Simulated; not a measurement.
# ScMnPt5 (element-swapped structure): how the settings move a single-point run

Aim: see which settings change the result for ScMnPt5 (element-swapped structure), by how much, and at what cost.

Method: reference: DFT PBEsol, plane waves, PAW, scalar-relativistic, no spin polarisation.

### Step 1. The structure to begin with

Symmetry: P4/mmm, No. 123, tetragonal system. The conventional cell has a = 3.885 Å, b = 3.885 Å, c = 7.010 Å, α = 90.00°, β = 90.00°, γ = 90.00°. Pt (site symmetry 2mm) is surrounded by 2 Sc at 2.48 Å and 6 Pt at 2.75 to 2.76 Å and 2 Mn at 2.76 Å. Around Pt (site symmetry 4/mmm) lie 4 Mn at 2.75 Å and 8 Pt at 2.76 Å. Around Sc (site symmetry 4/mmm) lie 8 Pt at 2.48 Å. Mn (site symmetry 4/mmm) has 12 Pt at 2.75 to 2.76 Å as nearest neighbours.

As a file:

```
CELL_PARAMETERS angstrom
3.88533 0.00000 0.00000
0.00000 3.88533 0.00000
0.00000 0.00000 7.00986
ATOMIC_POSITIONS crystal
Pt 0.00000 0.50000 0.27938
Pt 0.50000 0.00000 0.27938
Pt 0.00000 0.50000 0.72062
Pt 0.50000 0.00000 0.72062
Pt 0.00000 0.00000 0.00000
Sc 0.00000 0.00000 0.50000
Mn 0.50000 0.50000 0.00000
```

### Step 2. Reference

Contents of input.yaml:

```yaml
crystal:
  lattice:
    - [3.885326, 0.0, 0.0]
    - [0.0, 3.885326, 0.0]
    - [0.0, 0.0, 7.009857]
  atoms:
    - { symbol: Pt, position: [0.0, 0.5, 0.27938] }
    - { symbol: Pt, position: [0.5, 0.0, 0.27938] }
    - { symbol: Pt, position: [0.0, 0.5, 0.72062] }
    - { symbol: Pt, position: [0.5, 0.0, 0.72062] }
    - { symbol: Pt, position: [0.0, 0.0, 0.0] }
    - { symbol: Sc, position: [0.0, 0.0, 0.5] }
    - { symbol: Mn, position: [0.5, 0.5, 0.0] }
  symmetry: { tolerance: 0.0003 }
kpoints:
  mp_grid: { grid: [5, 5, 3], shift: [0, 0, 0] }
magnetization:
  spin_polarized: false
scf:
  occupations: { method: fermi_dirac }
hamiltonian:
  pseudopotentials: { kind: paw }
  xc: pbesol
basis:
  ecutwfc: 420
output:
  forces: true
  stress: true
  eigenvalues: true
```

Launch:

```sh
$ dft run input.yaml --threads 1 --pin off --max-ram 2560MiB --backend cpu --events-out ev --progress --plain --runs-dir out
```

Standard output, shortened:

```text
Warning: RAYON_NUM_THREADS=1 ignored (pool sized by the plan → 1); use --threads N
[...]
Pseudopotentials: kind: paw
Pseudopotential: Pt, paw, valence charge 18, recommended cutoff 420 eV (normal), Pt.paw
Pseudopotential: Sc, paw, valence charge 11, recommended cutoff 420 eV (normal), Sc.paw
Pseudopotential: Mn, paw, valence charge 15, recommended cutoff 420 eV (normal), Mn.paw
Functional definition: PBEsol
[...]
Crystal: 7 atoms, lattice volume = 105.819 Å³
Basis set: ecut = 420 eV, 2095 PW (Γ), exchange–correlation on 54×54×96 points (8 copies of the dense FFT grid, shifted against one another)
Bands: 70, of which v1, the nominal top of the filled ones, is band 58 counted from 1 (57 counted from 0)
Symmetry: 16 space group operations
Space group: P4/mmm (ITA 123), of the structure as read, at distance tolerance 1.4e-3 Å
k-points: 12 of 75
[...]
SCF iter   1: F=—  HF=-67899.657624 eV  |F-HF|=—  |Δ(HF+E_count)|=         —  Δρ=1.14e-2  dr2=1.44e-1  ethr=1.77e-3  ⟨swp⟩=5.3  Hψ=2721  notcnv=0  defer=10
[...]
SCF iter   9: F=-67899.623364 eV  HF=-67899.623364 eV  |F-HF|=1.38e-8  |Δ(HF+E_count)|=   2.01e-8  Δρ=2.81e-6  dr2=2.36e-8  ethr=8.62e-11  ⟨swp⟩=8.6  Hψ=2882  notcnv=0
[...]
SCF converged after 9 iterations
Free energy (F): -67899.623364 eV
[...]
E sigma→0 (E₀):  -67899.479324 eV
Entropy (-TS):   -0.288080 eV (-41.154 meV/atom)
Fermi energy:    20.628427 eV
[...]
--- Forces (eV/Å), atoms counted from 1 ---
  atom   1  Pt    -0.00000000     0.00000000    -2.14272250
  atom   2  Pt    -0.00000000     0.00000000    -2.14272250
  atom   3  Pt     0.00000000     0.00000000     2.14272250
  atom   4  Pt     0.00000000     0.00000000     2.14272250
  atom   5  Pt     0.00000000    -0.00000000     0.00000000
  atom   6  Sc     0.00000000     0.00000000     0.00000000
  atom   7  Mn     0.00000000    -0.00000000    -0.00000000
[...]
--- Stress (GPa, compression-positive) ---
        8.833735      -0.000000       0.000000
       -0.000000       8.833735       0.000000
        0.000000       0.000000      14.943171
  P = ⅓ Tr σ = 10.8702 GPa (108.702 kbar)
--- Band table (eV; the first three rows and the last of 12) ---
[...]
```

Wall time 4.7 s (1 thread of Arm Neoverse V2, shared host); peak memory 0.42 GiB.

### Step 3. Again, with chi_scale 0.0

Changes to input.yaml since step 2:

```diff
@@ -20,2 +20,3 @@
   occupations: { method: fermi_dirac }
+  initial_density: { chi_scale: 0.0 }
 hamiltonian:
@@ -29 +30,5 @@
   eigenvalues: true
+  write_density: true
+  write_potential: true
+  elf: true
+  volumetric_format: npy
```

Launch:

```sh
$ dft run input.yaml --threads 1 --pin off --max-ram 2560MiB --backend cpu --events-out ev --progress --plain --runs-dir out
```

Standard output, shortened:

```text
Warning: RAYON_NUM_THREADS=1 ignored (pool sized by the plan → 1); use --threads N
[...]
[... 5 set-up lines as earlier in the session ...]
[...]
Crystal: 7 atoms, lattice volume = 105.819 Å³
Basis set: ecut = 420 eV, 2095 PW (Γ), exchange–correlation on 54×54×96 points (8 copies of the dense FFT grid, shifted against one another)
Bands: 70, of which v1, the nominal top of the filled ones, is band 58 counted from 1 (57 counted from 0)
[... 2 set-up lines as earlier in the session ...]
k-points: 12 of 75
[...]
SCF iter  11: F=-67899.623364 eV  HF=-67899.623364 eV  |F-HF|=3.72e-8  |Δ(HF+E_count)|=   2.02e-8  Δρ=4.83e-6  dr2=4.64e-8  ethr=8.62e-11  ⟨swp⟩=12.7  Hψ=5155  notcnv=0
[...]
SCF converged after 11 iterations
Free energy (F): -67899.623364 eV
[...]
E sigma→0 (E₀):  -67899.479325 eV
Entropy (-TS):   -0.288077 eV (-41.154 meV/atom)
Fermi energy:    20.628441 eV
[...]
--- Forces (eV/Å), atoms counted from 1 ---
  atom   1  Pt    -0.00000000     0.00000000    -2.14268342
  atom   2  Pt    -0.00000000     0.00000000    -2.14268342
  atom   3  Pt     0.00000000     0.00000000     2.14268342
  atom   4  Pt     0.00000000     0.00000000     2.14268342
  atom   5  Pt     0.00000000     0.00000000     0.00000000
  atom   6  Sc     0.00000000     0.00000000     0.00000000
  atom   7  Mn     0.00000000    -0.00000000    -0.00000000
[...]
--- Stress (GPa, compression-positive) ---
        8.833884      -0.000000       0.000000
       -0.000000       8.833884       0.000000
        0.000000       0.000000      14.943244
  P = ⅓ Tr σ = 10.8703 GPa (108.703 kbar)
--- Band table (eV; the first three rows and the last of 12) ---
[...]
```

Run time: 7 s. Hardware: 1 thread of Arm Neoverse V2, shared host; peak memory 0.41 GiB.

With the changed start the energy agrees within 0.5 meV/atom.

### Step 4. Changing settings: preconditioner kerker, hubbard.sites [{species: Sc, l: d, u_eff: 1.0}], hubbard.double_counting amf

Changes to input.yaml since step 2:

```diff
@@ -20,2 +20,3 @@
   occupations: { method: fermi_dirac }
+  mixing: { preconditioner: kerker }
 hamiltonian:
@@ -23,2 +24,3 @@
   xc: pbesol
+  hubbard: { sites: [{ species: Sc, l: d, u_eff: 1.0 }], double_counting: amf }
 basis:
```

Launch:

```sh
$ dft run input.yaml --threads 1 --pin off --max-ram 2560MiB --backend cpu --events-out ev --progress --plain --runs-dir out
```

Standard output, shortened:

```text
Warning: RAYON_NUM_THREADS=1 ignored (pool sized by the plan → 1); use --threads N
Pt: projections on atomic orbitals take those of the free atom [Kr 4d10 4f14] 5s2 5p6 5d9 6s1, of charge +0.00 (hamiltonian.pseudopotentials.projection_atoms); the dataset's partial waves leave at most 9.1e-5 of an orbital's norm unspanned inside its sphere
Sc: projections on atomic orbitals take those of the free atom [Ne] 3s2 3p6 3d1 4s2, of charge +0.00 (hamiltonian.pseudopotentials.projection_atoms); the dataset's partial waves leave at most 3.7e-7 of an orbital's norm unspanned inside its sphere
Mn: projections on atomic orbitals take those of the free atom [Ne] 3s2 3p6 3d5 4s2, of charge +0.00 (hamiltonian.pseudopotentials.projection_atoms); the dataset's partial waves leave at most 9.0e-7 of an orbital's norm unspanned inside its sphere
[...]
[... 1 set-up line as earlier in the session ...]
[...]
SCF converged after 20 iterations
Free energy (F): -67899.632210 eV
[...]
E sigma→0 (E₀):  -67899.487995 eV
Entropy (-TS):   -0.288430 eV (-41.204 meV/atom)
Fermi energy:    20.626294 eV
[...]
DFT+U double counting: amf (around mean field; hamiltonian.hubbard.double_counting)
--- Forces (eV/Å), atoms counted from 1 ---
  atom   1  Pt    -0.00000000     0.00000000    -2.14813353
  atom   2  Pt    -0.00000000     0.00000000    -2.14813353
  atom   3  Pt     0.00000000     0.00000000     2.14813353
  atom   4  Pt     0.00000000     0.00000000     2.14813353
  atom   5  Pt     0.00000000     0.00000000     0.00000000
  atom   6  Sc     0.00000000     0.00000000     0.00000000
  atom   7  Mn     0.00000000    -0.00000000    -0.00000000
[...]
--- Stress (GPa, compression-positive) ---
        8.808136      -0.000000       0.000000
       -0.000000       8.808136       0.000000
        0.000000       0.000000      14.952778
  P = ⅓ Tr σ = 10.8563 GPa (108.563 kbar)
--- Band table (eV; the first three rows and the last of 12) ---
[...]
Occupation matrices written to <dir>
```

It took 12 s on 1 thread of Arm Neoverse V2, shared host; peak memory 0.47 GiB.

Changing the mixing and Hubbard U moves the energy by -1.3 meV/atom. The U term adds an energy of its own, so the shift says nothing about which run is better. Cost: 20 SCF cycles against 9, 12 s against 4.7 s.

### Step 5. Variant: scf.algorithm direct_min

Changes to input.yaml since step 2:

```diff
@@ -20,2 +20,3 @@
   occupations: { method: fermi_dirac }
+  algorithm: direct_min
 hamiltonian:
```

Launch:

```sh
$ dft run input.yaml --threads 1 --pin off --max-ram 2560MiB --backend cpu --events-out ev --progress --plain --runs-dir out
```

Standard output, shortened:

```text
Warning: RAYON_NUM_THREADS=1 ignored (pool sized by the plan → 1); use --threads N
[...]
[... 5 set-up lines as earlier in the session ...]
[...]
Crystal: 7 atoms, lattice volume = 105.819 Å³
Basis set: ecut = 420 eV, 2095 PW (Γ), exchange–correlation on 54×54×96 points (8 copies of the dense FFT grid, shifted against one another)
Bands: 70, of which v1, the nominal top of the filled ones, is band 58 counted from 1 (57 counted from 0)
[... 2 set-up lines as earlier in the session ...]
k-points: 12 of 75
[...]
Stability not checked: this state was not tested for a lower state beside it, because a direct minimisation reached the state, and no test of it is asked (direct_minimisation; see scf.lower_state_search)
Free energy (F): -67899.623364 eV
[...]
E sigma→0 (E₀):  -67899.479324 eV
Entropy (-TS):   -0.288081 eV (-41.154 meV/atom)
Fermi energy:    20.628383 eV
[...]
--- Forces (eV/Å), atoms counted from 1 ---
  atom   1  Pt    -0.00000000     0.00000000    -2.14267533
  atom   2  Pt    -0.00000000     0.00000000    -2.14267533
  atom   3  Pt     0.00000000     0.00000000     2.14267533
  atom   4  Pt     0.00000000     0.00000000     2.14267533
  atom   5  Pt     0.00000000    -0.00000000    -0.00000000
  atom   6  Sc     0.00000000    -0.00000000    -0.00000000
  atom   7  Mn     0.00000000    -0.00000000     0.00000000
[...]
--- Stress (GPa, compression-positive) ---
        8.833486      -0.000000       0.000000
       -0.000000       8.833486       0.000000
        0.000000       0.000000      14.942799
  P = ⅓ Tr σ = 10.8699 GPa (108.699 kbar)
--- Band table (eV; the first three rows and the last of 12) ---
[...]
```

It took 26 s on 1 thread of Arm Neoverse V2, shared host; peak memory 0.59 GiB.

The changed solver doesn't alter the result here (within 0.5 meV/atom). Cost: 6 SCF cycles against 9, 26 s against 4.7 s.

### Step 6. Variant: xc pbe, hubbard.sites [{species: Mn, l: d, u_eff: 8.0}], hubbard.double_counting fll

Changes to input.yaml since step 2:

```diff
@@ -22,3 +22,4 @@
   pseudopotentials: { kind: paw }
-  xc: pbesol
+  xc: pbe
+  hubbard: { sites: [{ species: Mn, l: d, u_eff: 8.0 }], double_counting: fll }
 basis:
```

Launch:

```sh
$ dft run input.yaml --threads 1 --pin off --max-ram 2560MiB --backend cpu --events-out ev --progress --plain --runs-dir out
```

Standard output, shortened:

```text
Warning: RAYON_NUM_THREADS=1 ignored (pool sized by the plan → 1); use --threads N
Pt: projections on atomic orbitals take those of the free atom [Kr 4d10 4f14] 5s2 5p6 5d9 6s1, of charge +0.00 (hamiltonian.pseudopotentials.projection_atoms); the dataset's partial waves leave at most 9.1e-5 of an orbital's norm unspanned inside its sphere
Sc: projections on atomic orbitals take those of the free atom [Ne] 3s2 3p6 3d1 4s2, of charge +0.00 (hamiltonian.pseudopotentials.projection_atoms); the dataset's partial waves leave at most 3.7e-7 of an orbital's norm unspanned inside its sphere
Mn: projections on atomic orbitals take those of the free atom [Ne] 3s2 3p6 3d5 4s2, of charge +0.00 (hamiltonian.pseudopotentials.projection_atoms); the dataset's partial waves leave at most 9.0e-7 of an orbital's norm unspanned inside its sphere
[...]
[... 1 set-up line as earlier in the session ...]
[...]
SCF converged after 22 iterations
Free energy (F): -68643.185439 eV
[...]
E sigma→0 (E₀):  -68643.124762 eV
Entropy (-TS):   -0.121354 eV (-17.336 meV/atom)
Fermi energy:    20.808564 eV
[...]
--- Forces (eV/Å), atoms counted from 1 ---
  atom   1  Pt    -0.00000000     0.00000000    -1.76643714
  atom   2  Pt    -0.00000000     0.00000000    -1.76643714
  atom   3  Pt     0.00000000     0.00000000     1.76643714
  atom   4  Pt     0.00000000     0.00000000     1.76643714
  atom   5  Pt     0.00000000     0.00000000     0.00000000
  atom   6  Sc     0.00000000     0.00000000     0.00000000
  atom   7  Mn     0.00000000    -0.00000000    -0.00000000
[...]
--- Stress (GPa, compression-positive) ---
       24.840391      -0.000000       0.000000
       -0.000000      24.840391       0.000000
        0.000000       0.000000      27.935704
  P = ⅓ Tr σ = 25.8722 GPa (258.722 kbar)
--- Band table (eV; the first three rows and the last of 12) ---
[...]
Occupation matrices written to <dir>
```

Wall time 13 s (1 thread of Arm Neoverse V2, shared host); peak memory 0.47 GiB.

After a change of functional the difference of the totals has no physical meaning; the pressure goes from 10.9 to 25.9 GPa and the largest force goes from 2.14 to 1.77 eV/Å. The Hubbard U changed too. Cost: 22 SCF cycles against 9, 13 s against 4.7 s.

### Step 7. All runs together

```csv
run,ending,energy change,pressure (GPa),gap (eV),force (eV/Å),cycles,time
reference,converged,0,10.9,0.00,2.14,9,4.7 s
1: chi_scale 0.0,converged,0.0 meV/atom,10.9,0.00,2.14,11,7 s
"2: preconditioner kerker, hubbard.sites [{species: Sc, l: d, u_eff: 1.0}], hubbard.double_counting amf",converged,-1.3 meV/atom (U changed: no physical gain or loss),10.9,0.00,2.15,20,12 s
3: scf.algorithm direct_min,converged,0.0 meV/atom,10.9,0.00,2.14,6,26 s
"4: xc pbe, hubbard.sites [{species: Mn, l: d, u_eff: 8.0}], hubbard.double_counting fll",converged,not comparable,25.9,0.00,1.77,22,13 s
```

Times don't compare one to one where runs were asked for different outputs or read a saved state (see the inputs); cycles may leave out searches for a lower state.

Residual by cycle in the longest SCF loop of each run; runs are numbered as in the table. The quantity is the density residual dr2, in eV.

```csv
cycle,reference,run 1,run 2,run 3,run 4
1,0.144,78.3,316,0.142,318
3,0.00756,1.45,85,0.00625,58.1
5,4.4e-5,0.0277,56.7,1.9e-6,17.7
7,9.7e-7,3.2e-4,119,-,3.43
9,2.4e-8,1.8e-6,0.246,-,6.1
11,-,4.6e-8,0.0217,-,2.54
12,-,-,0.00554,-,0.124
14,-,-,8.5e-5,-,0.142
16,-,-,7.0e-6,-,0.0598
18,-,-,2.4e-6,-,3.9e-5
20,-,-,9.3e-10,-,4.1e-6
22,-,-,-,-,5.4e-8
```

What this shows: Of the converged runs whose energies compare with the reference's, none moves it noticeably. A changed U is a change of model: its shifts are not errors of convergence. The reference leaves spin out although Mn can carry a moment, so its state need not be the lowest.

The reference is no final answer either: its mesh is coarse for a cell with so small a gap or none; the cell is far from equilibrium (11 GPa, forces up to 2.1 eV/Å), so its values aren't those of the relaxed material; the structure is made up and not relaxed.
